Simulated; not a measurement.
# Ta3Si: a trial structure relaxed

Aim: relax Ta3Si from this start, Cu3Au (L1_2) type (Pm-3m, No. 221), and see where it ends.

Program: an electronic-structure code. Level of theory: DFT r2SCAN, scalar-relativistic, plane waves, PAW. These are calculated values, not measurements.

### Step 1. The structure to begin with

The structure is cubic, space group Pm-3m (No. 221). Conventional cell: a = 3.989 Å, b = 3.989 Å, c = 3.989 Å, α = 90.00°, β = 90.00°, γ = 90.00°. Around Ta (site symmetry 4/mmm) lie 8 Ta at 2.82 Å and 4 Si at 2.82 Å. Si (site symmetry m-3m) has 12 Ta at 2.82 Å as nearest neighbours.

Structure file:

```xyz
4
Lattice="3.9886 0.0000 0.0000 0.0000 3.9886 0.0000 0.0000 0.0000 3.9886" Properties=species:S:1:pos:R:3 pbc="T T T"
Ta    0.0000    1.9943    1.9943
Ta    1.9943    0.0000    1.9943
Ta    1.9943    1.9943    0.0000
Si    0.0000    0.0000    0.0000
```

### Step 2. Probe: one point at the start

input.yaml reads:

```yaml
crystal:
  lattice:
    - [3.9885993715, 0.0, 0.0]
    - [0.0, 3.9885993715, 0.0]
    - [0.0, 0.0, 3.9885993715]
  atoms:
    - { symbol: Ta, position: [0.0, 0.5, 0.5] }
    - { symbol: Ta, position: [0.5, 0.0, 0.5] }
    - { symbol: Ta, position: [0.5, 0.5, 0.0] }
    - { symbol: Si, position: [0.0, 0.0, 0.0] }
basis:
  ecutwfc: 500
kpoints:
  mp_grid: { grid: [4, 4, 4] }
hamiltonian:
  xc: r2scan
scf:
  occupations: { method: gaussian, width: 0.1 }
  lower_state_search: "off"
output:
  forces: true
  stress: true
  eigenvalues: true
```

Run with:

```console
dft run input.yaml --threads 1 --pin off --max-ram 3072MiB --backend cpu --events-out ev --progress --plain --runs-dir out
```

Log, shortened:

```text
[...]
SCF converged after 6 iterations
Free energy (F): -30472.535864 eV
[...]
E sigma→0 (E₀):  -30472.518433 eV
Entropy (-TS):   -0.034863 eV (-8.716 meV/atom)
Fermi energy:    18.675424 eV
[...]
--- Forces (eV/Å), atoms counted from 1 ---
  atom   1  Ta     0.00000000     0.00000000     0.00000000
  atom   2  Ta     0.00000000    -0.00000000     0.00000000
  atom   3  Ta    -0.00000000    -0.00000000     0.00000000
  atom   4  Si    -0.00000000    -0.00000000    -0.00000000
[...]
--- Stress (GPa, compression-positive) ---
       13.477744      -0.000000      -0.000000
        0.000000      13.477744       0.000000
        0.000000       0.000000      13.477744
  P = ⅓ Tr σ = 13.4777 GPa (134.777 kbar)
--- Band table (eV; the first three rows and the last of 10) ---
  k-point 0: bands = ["-50.5218", "-50.3205", "-50.3205", "-17.0012", "-17.0012", "-17.0012", "-16.2875", "-16.2875", "-16.2875", "-15.7640", "-15.7640", "-15.7640", "7.2082", "12.5403", "14.5880", "14.5880", "15.2988", "15.2988", "15.2988", "17.8908", "17.8908", "17.8908", "20.8978", [...]
[...]
```

Wall time 7.2 s (1 thread of Intel Xeon Platinum 8259CL at 2.50GHz (Skylake/Cascade Lake), shared host); peak memory 0.49 GiB.

The probe gives pressure 13.5 GPa, largest force 0.00 eV/Å, gap on this mesh none (metal). Stress or forces are large, so a loose relaxation on a coarse mesh comes first.

### Step 3. Coarse relaxation

input.yaml, as its differences from that of step 2:

```diff
@@ -23 +23,6 @@
   eigenvalues: true
+relax:
+  adjacent_minimum: "off"
+  f_tol: 0.04
+  max_steps: 70
+  cell: { stress_tol: 0.4 }
```

Run with:

```console
dft run input.yaml --threads 1 --pin off --max-ram 3072MiB --backend cpu --events-out ev --progress --plain --runs-dir out
```

Log:

```text
Warning: RAYON_NUM_THREADS=1 ignored (pool sized by the plan → 1); use --threads N
Engine: dft, x86_64-unknown-linux-gnu
Pseudopotentials: kind: paw
Pseudopotential: Ta, paw, valence charge 13, recommended cutoff 500 eV (meta_gga), Ta.paw
Pseudopotential: Si, paw, valence charge 4, recommended cutoff 500 eV (meta_gga), Si.paw
Functional definition: r2SCAN
  parameter k0 = 0.174
  parameter k1 = 0.065
  parameter a1 = 4.9479
  exchange = r2scan_x(k0 = k0, k1 = k1, a1 = a1)
  correlation = r2scan_c
Crystal: 4 atoms, lattice volume = 63.454 Å³
Basis set: ecut = 500 eV, 1575 PW (Γ), exchange–correlation on 120×120×120 points (64 copies of the dense FFT grid, shifted against one another)
Bands: 26, of which v1, the nominal top of the filled ones, is band 22 counted from 1 (21 counted from 0)
Symmetry: 48 space group operations
Space group: Pm-3m (ITA 221), of the structure as read, at distance tolerance 4.0e-5 Å
k-points: 10 of 64
Non-local potential: Ta, projectors of the file, l = 0: 3, l = 1: 2, l = 2: 2, l = 3: 1
Non-local potential: Si, projectors of the file, l = 0: 2, l = 1: 2, l = 2: 2
PAW form: soft (Blöchl's): semilocal exchange-correlation on the pseudo side does not see the compensation charge
PAW frozen core: Ta, regenerated for the run's functional (the file was generated under x = pbe(κ = 0.804, μ = 0.2195149727645171), c = pbe(β = 0.06672455060314922))
PAW frozen core: Si, regenerated for the run's functional (the file was generated under x = pbe(κ = 0.804, μ = 0.2195149727645171), c = pbe(β = 0.06672455060314922))
PAW one-centre angular grid: Ta, 590 points (default); XC on 160 Gauss nodes
PAW one-centre angular grid: Si, 302 points (default); XC on 160 Gauss nodes
Initial density: superposition of atomic densities (neutral atoms: chi_scale 0, normalization atom), corrected by the library's trained network
Initial wavefunctions: pseudopotential atomic-orbital guess
Functional: x = r2scan, c = r2scan; τ floored in thin density (d = 2e-4 eV/Å³)
SCF iter   1: F=-30472.521525 eV  HF=-30472.420683 eV  |F-HF|=1.01e-1  |Δ(HF+E_count)|=         —  Δρ=8.76e-3  dr2=2.26e-2  dr2_τ=8.77e-2  ethr=1.77e-3  ⟨swp⟩=5.2  Hψ=1169  notcnv=0
preconditioner: auto → Kerker (q_TF=auto, 2.557 Å⁻¹)  [metal: Δε(μ)=0.055 eV  Ē_g=5.577 eV  σ=0.100 eV  W_gap=0.30  n_scr=18 (ndim 8)  ℏωp=20.3 eV  f_vac=0.000  D(μ)=7.22/eV (n_scr^D=92)]
SCF iter   2: F=-30472.533912 eV  HF=-30472.530044 eV  |F-HF|=3.87e-3  |Δ(HF+E_count)|=   1.09e-1  Δρ=5.87e-3  dr2=8.56e-3  dr2_τ=8.12e-4  ethr=5.26e-5  ⟨swp⟩=2.4  Hψ=598  notcnv=0
SCF iter   3: F=-30472.535832 eV  HF=-30472.535776 eV  |F-HF|=5.59e-5  |Δ(HF+E_count)|=   5.73e-3  Δρ=5.18e-4  dr2=8.76e-5  dr2_τ=8.90e-5  ethr=1.99e-5  ⟨swp⟩=2.2  Hψ=433  notcnv=0
SCF iter   4: F=-30472.535862 eV  HF=-30472.535862 eV  |F-HF|=5.01e-7  |Δ(HF+E_count)|=   8.53e-5  Δρ=1.80e-4  dr2=1.32e-5  dr2_τ=8.32e-7  ethr=2.04e-7  ⟨swp⟩=2.6  Hψ=442  notcnv=0
SCF iter   5: F=-30472.535864 eV  HF=-30472.535864 eV  |F-HF|=3.21e-8  |Δ(HF+E_count)|=   2.56e-6  Δρ=2.33e-5  dr2=2.81e-7  dr2_τ=2.79e-7  ethr=3.08e-8  ⟨swp⟩=2.1  Hψ=428  notcnv=0
SCF iter   6: F=-30472.535864 eV  HF=-30472.535864 eV  |F-HF|=3.99e-9  |Δ(HF+E_count)|=   9.84e-9  Δρ=8.40e-6  dr2=4.15e-8  dr2_τ=6.24e-9  ethr=2.33e-10  ⟨swp⟩=5.7  Hψ=1051  notcnv=0
SCF 1 converged in 6 iterations: F = -30472.535864 eV  dr2 = 4.15e-8
relax step   1: F+E_penalty+E_count = -30472.53586411 eV  Δ(F+E_penalty+E_count) = +0.000e0 eV  max|allowed force component| = 2.122e-29 eV/Å  Δτ_max = 0.0000 Å  P = +13.478 GPa  Ω = 63.454 Å³  (6 SCF iters, dr2 threshold 1.00e-7 eV, accepted)
Crystal: 4 atoms, lattice volume = 73.194 Å³
Basis set: ecut = 500 eV, 1863 PW (Γ), exchange–correlation on 120×120×120 points (64 copies of the dense FFT grid, shifted against one another)
Initial density: handed on by an earlier stage of this run
Initial wavefunctions: those handed on with the density
iter 1 solved again at ethr=1.78e-4 eV; its pass at ethr=3.10e-3 eV (dr2=7.65e-2 eV) is discarded
SCF iter   1: F=-30472.307680 eV  HF=-30471.353659 eV  |F-HF|=9.54e-1  |Δ(HF+E_count)|=         —  Δρ=6.68e-3  dr2=7.60e-2  dr2_τ=8.03e-1  ethr=1.78e-4  ⟨swp⟩=1.0  Hψ=1699  notcnv=0
preconditioner: auto → Kerker (q_TF=auto, 2.497 Å⁻¹)  [metal: Δε(μ)=0.102 eV  Ē_g=5.020 eV  σ=0.100 eV  W_gap=0.45  n_scr=18 (ndim 8)  ℏωp=18.9 eV  f_vac=0.000  D(μ)=3.81/eV (n_scr^D=32)]
SCF iter   2: F=-30472.390186 eV  HF=-30472.391760 eV  |F-HF|=1.57e-3  |Δ(HF+E_count)|=    1.04e0  Δρ=3.46e-3  dr2=8.18e-3  dr2_τ=6.58e-4  ethr=1.77e-4  ⟨swp⟩=2.0  Hψ=536  notcnv=0
SCF iter   3: F=-30472.392770 eV  HF=-30472.393200 eV  |F-HF|=4.30e-4  |Δ(HF+E_count)|=   1.44e-3  Δρ=1.42e-3  dr2=1.60e-3  dr2_τ=1.77e-4  ethr=1.90e-5  ⟨swp⟩=2.3  Hψ=456  notcnv=0
SCF iter   4: F=-30472.393299 eV  HF=-30472.393342 eV  |F-HF|=4.25e-5  |Δ(HF+E_count)|=   1.42e-4  Δρ=2.83e-4  dr2=1.07e-4  dr2_τ=1.80e-6  ethr=3.73e-6  ⟨swp⟩=2.0  Hψ=393  notcnv=0
SCF iter   5: F=-30472.393334 eV  HF=-30472.393334 eV  |F-HF|=1.13e-7  |Δ(HF+E_count)|=   7.72e-6  Δρ=5.42e-5  dr2=2.05e-6  dr2_τ=2.16e-7  ethr=2.49e-7  ⟨swp⟩=2.0  Hψ=343  notcnv=0
SCF iter   6: F=-30472.393335 eV  HF=-30472.393335 eV  |F-HF|=1.35e-8  |Δ(HF+E_count)|=   5.44e-7  Δρ=1.31e-5  dr2=1.18e-7  dr2_τ=5.52e-9  ethr=9.30e-10  ⟨swp⟩=6.5  Hψ=1156  notcnv=0
SCF 2 converged in 6 iterations: F = -30472.393335 eV  dr2 = 1.18e-7
relax step   2: F+E_penalty+E_count = -30472.39333469 eV  Δ(F+E_penalty+E_count) = +1.425e-1 eV  max|allowed force component| = 6.882e-30 eV/Å  Δτ_max = 0.0000 Å  P = -14.856 GPa  Ω = 73.194 Å³  energy of the carried Pulay correction = -2.788e-3 eV  (6 SCF iters, dr2 threshold 4.00e-7 eV, rejected (line search))
Crystal: 4 atoms, lattice volume = 67.742 Å³
Basis set: ecut = 500 eV, 1743 PW (Γ), exchange–correlation on 120×120×120 points (64 copies of the dense FFT grid, shifted against one another)
iter 1 solved again at ethr=3.53e-5 eV; its pass at ethr=3.10e-3 eV (dr2=1.52e-2 eV) is discarded
SCF iter   1: F=-30472.665278 eV  HF=-30472.413128 eV  |F-HF|=2.52e-1  |Δ(HF+E_count)|=         —  Δρ=3.31e-3  dr2=1.37e-2  dr2_τ=2.09e-1  ethr=3.53e-5  ⟨swp⟩=1.9  Hψ=1581  notcnv=0
preconditioner: auto → Kerker (q_TF=auto, 2.529 Å⁻¹)  [metal: Δε(μ)=0.048 eV  Ē_g=5.298 eV  σ=0.100 eV  W_gap=0.26  n_scr=18 (ndim 8)  ℏωp=19.7 eV  f_vac=0.000  D(μ)=5.81/eV (n_scr^D=80)]
SCF iter   2: F=-30472.685177 eV  HF=-30472.685785 eV  |F-HF|=6.09e-4  |Δ(HF+E_count)|=   2.73e-1  Δρ=1.96e-3  dr2=3.04e-3  dr2_τ=3.12e-4  ethr=3.19e-5  ⟨swp⟩=2.0  Hψ=559  notcnv=0
SCF iter   3: F=-30472.686273 eV  HF=-30472.686498 eV  |F-HF|=2.25e-4  |Δ(HF+E_count)|=   7.13e-4  Δρ=7.24e-4  dr2=5.19e-4  dr2_τ=6.56e-5  ethr=7.07e-6  ⟨swp⟩=2.0  Hψ=384  notcnv=0
SCF iter   4: F=-30472.686474 eV  HF=-30472.686483 eV  |F-HF|=9.68e-6  |Δ(HF+E_count)|=   1.43e-5  Δρ=1.45e-4  dr2=2.25e-5  dr2_τ=4.93e-7  ethr=1.21e-6  ⟨swp⟩=2.0  Hψ=395  notcnv=0
SCF iter   5: F=-30472.686478 eV  HF=-30472.686478 eV  |F-HF|=6.00e-9  |Δ(HF+E_count)|=   5.66e-6  Δρ=2.66e-5  dr2=4.03e-7  dr2_τ=6.32e-8  ethr=5.24e-8  ⟨swp⟩=2.3  Hψ=424  notcnv=0
SCF iter   6: F=-30472.686480 eV  HF=-30472.686480 eV  |F-HF|=3.54e-9  |Δ(HF+E_count)|=   2.11e-6  Δρ=7.24e-6  dr2=2.85e-8  dr2_τ=3.39e-9  ethr=9.37e-10  ⟨swp⟩=2.3  Hψ=415  notcnv=0
SCF iter   7: F=-30472.686480 eV  HF=-30472.686480 eV  |F-HF|=4.18e-10  |Δ(HF+E_count)|=   6.51e-9  Δρ=1.42e-6  dr2=1.36e-9  dr2_τ=1.02e-10  ethr=5.95e-12  ⟨swp⟩=5.6  Hψ=1087  notcnv=0
SCF 3 converged in 7 iterations: F = -30472.686480 eV  dr2 = 1.36e-9
relax step   3: F+E_penalty+E_count = -30472.68647986 eV  Δ(F+E_penalty+E_count) = -1.506e-1 eV  max|allowed force component| = 7.759e-30 eV/Å  Δτ_max = 0.0000 Å  P = -1.402 GPa  Ω = 67.742 Å³  energy of the carried Pulay correction = -1.278e-3 eV  (7 SCF iters, accepted)
Crystal: 4 atoms, lattice volume = 67.292 Å³
iter 1 solved again at ethr=2.29e-7 eV; its pass at ethr=3.10e-3 eV (dr2=9.86e-5 eV) is discarded
SCF iter   1: F=-30472.688476 eV  HF=-30472.686417 eV  |F-HF|=2.06e-3  |Δ(HF+E_count)|=         —  Δρ=3.10e-4  dr2=1.19e-4  dr2_τ=1.64e-3  ethr=2.29e-7  ⟨swp⟩=3.2  Hψ=1538  notcnv=0
preconditioner: auto → Kerker (q_TF=auto, 2.532 Å⁻¹)  [metal: Δε(μ)=0.074 eV  Ē_g=5.354 eV  σ=0.100 eV  W_gap=0.39  n_scr=18 (ndim 8)  ℏωp=19.7 eV  f_vac=0.000  D(μ)=5.52/eV (n_scr^D=80)]
SCF iter   2: F=-30472.688635 eV  HF=-30472.688638 eV  |F-HF|=2.63e-6  |Δ(HF+E_count)|=   2.22e-3  Δρ=1.64e-4  dr2=1.86e-5  dr2_τ=2.14e-6  ethr=2.29e-7  ⟨swp⟩=2.0  Hψ=475  notcnv=0
SCF iter   3: F=-30472.688642 eV  HF=-30472.688643 eV  |F-HF|=1.29e-6  |Δ(HF+E_count)|=   5.18e-6  Δρ=6.49e-5  dr2=3.46e-6  dr2_τ=4.18e-7  ethr=4.33e-8  ⟨swp⟩=2.1  Hψ=347  notcnv=0
SCF iter   4: F=-30472.688643 eV  HF=-30472.688643 eV  |F-HF|=7.44e-8  |Δ(HF+E_count)|=   7.73e-8  Δρ=1.25e-5  dr2=1.73e-7  dr2_τ=3.13e-9  ethr=9.30e-10  ⟨swp⟩=4.0  Hψ=1240  notcnv=0
SCF 4 converged in 4 iterations: F = -30472.688643 eV  dr2 = 1.73e-7
relax step   4: F+E_penalty+E_count = -30472.68864329 eV  Δ(F+E_penalty+E_count) = -2.163e-3 eV  max|allowed force component| = 4.651e-30 eV/Å  Δτ_max = 0.0000 Å  P = -0.039 GPa  Ω = 67.292 Å³  energy of the carried Pulay correction = -1.148e-3 eV  (4 SCF iters, dr2 threshold 4.00e-7 eV, accepted)
Initial wavefunctions: pseudopotential atomic-orbital guess (no wavefunctions were taken with the density)
iter 1 solved again at ethr=3.38e-8 eV; its pass at ethr=3.10e-3 eV (dr2=1.45e-5 eV) is discarded
SCF iter   1: F=-30472.689817 eV  HF=-30472.689771 eV  |F-HF|=4.60e-5  |Δ(HF+E_count)|=         —  Δρ=1.82e-4  dr2=1.63e-6  dr2_τ=1.22e-5  ethr=3.38e-8  ⟨swp⟩=3.7  Hψ=2049  notcnv=0
preconditioner: auto → Kerker (q_TF=auto, 2.532 Å⁻¹)  [metal: Δε(μ)=0.077 eV  Ē_g=5.356 eV  σ=0.100 eV  W_gap=0.40  n_scr=18 (ndim 8)  ℏωp=19.7 eV  f_vac=0.000  D(μ)=5.47/eV (n_scr^D=80)]
SCF iter   2: F=-30472.689818 eV  HF=-30472.689806 eV  |F-HF|=1.22e-5  |Δ(HF+E_count)|=   3.54e-5  Δρ=9.41e-5  dr2=4.66e-7  dr2_τ=1.59e-6  ethr=3.80e-9  ⟨swp⟩=2.0  Hψ=336  notcnv=0
SCF iter   3: F=-30472.689819 eV  HF=-30472.689819 eV  |F-HF|=7.40e-9  |Δ(HF+E_count)|=   1.23e-5  Δρ=3.16e-6  dr2=3.44e-9  dr2_τ=1.39e-9  ethr=1.08e-9  ⟨swp⟩=3.0  Hψ=445  notcnv=0
SCF iter   4: F=-30472.689819 eV  HF=-30472.689819 eV  |F-HF|=4.55e-10  |Δ(HF+E_count)|=   7.70e-9  Δρ=8.41e-7  dr2=3.47e-10  dr2_τ=9.82e-11  ethr=5.95e-12  ⟨swp⟩=4.6  Hψ=868  notcnv=0
SCF 5 converged in 4 iterations: F = -30472.689819 eV  dr2 = 3.47e-10
relax step   5: F+E_penalty+E_count = -30472.68981859 eV  Δ(F+E_penalty+E_count) = -1.175e-3 eV  max|allowed force component| = 2.761e-30 eV/Å  Δτ_max = 0.0000 Å  P = -0.029 GPa  Ω = 67.292 Å³  stress off target by 2.95e-2 GPa  SCF on the basis re-selected at this cell (its energy is not comparable with the rows above)  (4 SCF iters)
basis re-selected at this cell: Δ(F+E_penalty+E_count) = -1.175e-3 eV, ΔP = +0.010 GPa vs the last step (what re-selecting the basis moved, of the pressure what is left beyond the Pulay correction that the steps carried, after the strain that the cell walked since its last selection, with what the two solves' SCF thresholds leave and, on support functions, any second-order correction that the steps lacked; it is no measure of the basis error at this ecutwfc). This SCF's stress stands 2.95e-2 GPa from its target on what of the cell is left free (relax.cell.stress_tol is 4.00e-1 GPa) and its largest allowed force component is 2.76e-30 eV/Å (relax.f_tol is 4.00e-2 eV/Å): within both
SCF converged after 4 iterations
Free energy (F): -30472.689819 eV
Harris-Foulkes:  -30472.689819 eV  (|F-HF|=4.55e-10)
Internal energy: -30472.662432 eV  (E = F + TS)
E sigma→0 (E₀):  -30472.676125 eV
Entropy (-TS):   -0.027387 eV (-6.847 meV/atom)
Fermi energy:    17.479325 eV
--- Per-component energies (eV) ---
  E_band       = -361.140864
  E_kinetic    = 1145.623084
  E_local      = -1942.286632  (includes V_loc(G=0)·N_el)
  E_nonlocal   = 68.512194
  E_hartree    = 707.350253
  E_xc         = -666.590460
  E_vxc        = -718.719980  (∫ρ·V_xc dr)
  E_paw        = -25788.977485  (= ΣΔE_a)
  E_vpaw       = -364.649785  (= ΣTr[D̂ρ^β])
  E_aug_tail   = 0.000217  (compensation charges beyond the density's cutoff)
  E_vtau       = 35.679828  (kinetic-family band-sum trace: ∫τ·v_τ [+ j·A + Jᵃ·Aᵃ] dr)
  E_ewald      = -3993.948329
  E_core_change = -2.345274  (= ΣΔE_core)
  E_smearing   = -0.027387  (= −TS)
  E_closure    = 0.000000  (closes the sum)
  Σ components = -30472.689819   (vs F -30472.689819, Δ=0.00e0)
--- Forces (eV/Å), atoms counted from 1 ---
  atom   1  Ta     0.00000000     0.00000000    -0.00000000
  atom   2  Ta     0.00000000     0.00000000    -0.00000000
  atom   3  Ta     0.00000000     0.00000000    -0.00000000
  atom   4  Si    -0.00000000    -0.00000000     0.00000000
  max |Σ_I F_I| component: 5.78e-30 eV/Å
--- Stress (GPa, compression-positive) ---
       -0.029484       0.000000      -0.000000
        0.000000      -0.029484      -0.000000
       -0.000000      -0.000000      -0.029484
  P = ⅓ Tr σ = -0.0295 GPa (-0.295 kbar)
--- Band table (eV; the first three rows and the last of 10) ---
  k-point 0: bands = ["-51.8593", "-51.7028", "-51.7028", "-18.2051", "-18.2051", "-18.2051", "-17.6320", "-17.6320", "-17.6320", "-17.1640", "-17.1640", "-17.1640", "6.3508", "11.7058", "13.6800", "13.6800", "14.3831", "14.3831", "14.3831", "16.6372", "16.6372", "16.6372", "19.6309", "19.6309", "19.6309", "21.8469"]
  k-point 1: bands = ["-51.8393", "-51.7227", "-51.7026", "-18.1247", "-18.1247", "-18.0841", "-17.6651", "-17.6651", "-17.6449", "-17.3274", "-17.2202", "-17.2202", "7.0633", "11.8861", "12.9338", "14.3037", "14.3037", "14.5391", "14.7184", "16.6841", "16.6841", "16.8991", "18.8134", "20.5754", "20.5754", "21.0682"]
  k-point 2: bands = ["-51.8071", "-51.7549", "-51.7023", "-18.0101", "-18.0101", "-17.8567", "-17.7328", "-17.7328", "-17.6577", "-17.5967", "-17.2761", "-17.2761", "8.3134", "10.3640", "13.7317", "14.1305", "14.1305", "15.1914", "15.9168", "17.3746", "17.3746", "17.9182", "17.9241", "19.0476", "19.6401", "19.6401"]
  k-point 9: bands = ["-51.7541", "-51.7541", "-51.7541", "-18.4565", "-18.1882", "-18.1882", "-18.1882", "-17.2934", "-17.2934", "-17.2934", "-17.1261", "-17.1261", "8.3874", "13.1144", "13.1144", "13.1144", "14.6942", "14.6942", "14.6942", "17.6180", "17.6180", "17.6180", "18.6541", "19.3843", "19.3843", "19.3843"]
--- Relaxed structure (4 steps of the walk, 3 accepted, 1 SCFs on fresh bases) ---
  F+E_penalty+E_count = -30472.68981859 eV   max|allowed force component| = 2.761e-30 eV/Å   (the final SCF, on the basis selected at the relaxed cell)
  cell:  # Å, volume = 67.2924 Å³
    - [4.067447963195136, 2.5679065925163143e-34, 1.2839532962581572e-34]
    - [2.5679065925163143e-34, 4.067447963195136, -1.2839532962581572e-34]
    - [-6.419766481290786e-34, 0.0, 4.067447963195136]
  atoms:
    - { symbol: Ta, position: [-2.143557297493941e-47, 0.5, 0.5] }
    - { symbol: Ta, position: [0.5, 1.1567725665279023e-47, 0.5] }
    - { symbol: Ta, position: [0.5, 0.5, -1.9441865736019536e-48] }
    - { symbol: Si, position: [5.0891942661933485e-48, -1.4152534616661284e-48, 1.258003077036558e-48] }
```

It took 18 s on 1 thread of Intel Xeon Platinum 8259CL at 2.50GHz (Skylake/Cascade Lake), shared host; peak memory 0.5 GiB.

The steps of the relaxation:

```csv
step,E - E(step 1) (eV/cell),largest force component (eV/Å),pressure (GPa),volume (Å³)
1,0.0000,0.0000,13.48,63.45
2,0.1425,0.0000,-14.86,73.19
3,-0.1506,0.0000,-1.40,67.74
4,-0.1528,0.0000,-0.04,67.29
5,-0.1540,0.0000,-0.03,67.29
```

Step 1 is the start. Step 5 repeats the geometry before it on a plane-wave basis chosen anew for that cell, so its energy need not be comparable with the rows above. Step 2 was tried and not accepted.

|  | before | after | change |
| --- | --- | --- | --- |
| a (Å) | 3.989 | 4.067 | +2.0 % |
| b (Å) | 3.989 | 4.067 | +2.0 % |
| c (Å) | 3.989 | 4.067 | +2.0 % |
| volume (Å³/atom) | 15.86 | 16.82 | +6.0 % |
| shortest distance (Å) | 2.820 | 2.876 | +2.0 % |
| space group (0.01 Å) | Pm-3m | Pm-3m | same |

Forces and stress were held to the start's 48 operations: a distortion of lower symmetry was not tested.

(Continued in part 2 of 3.)
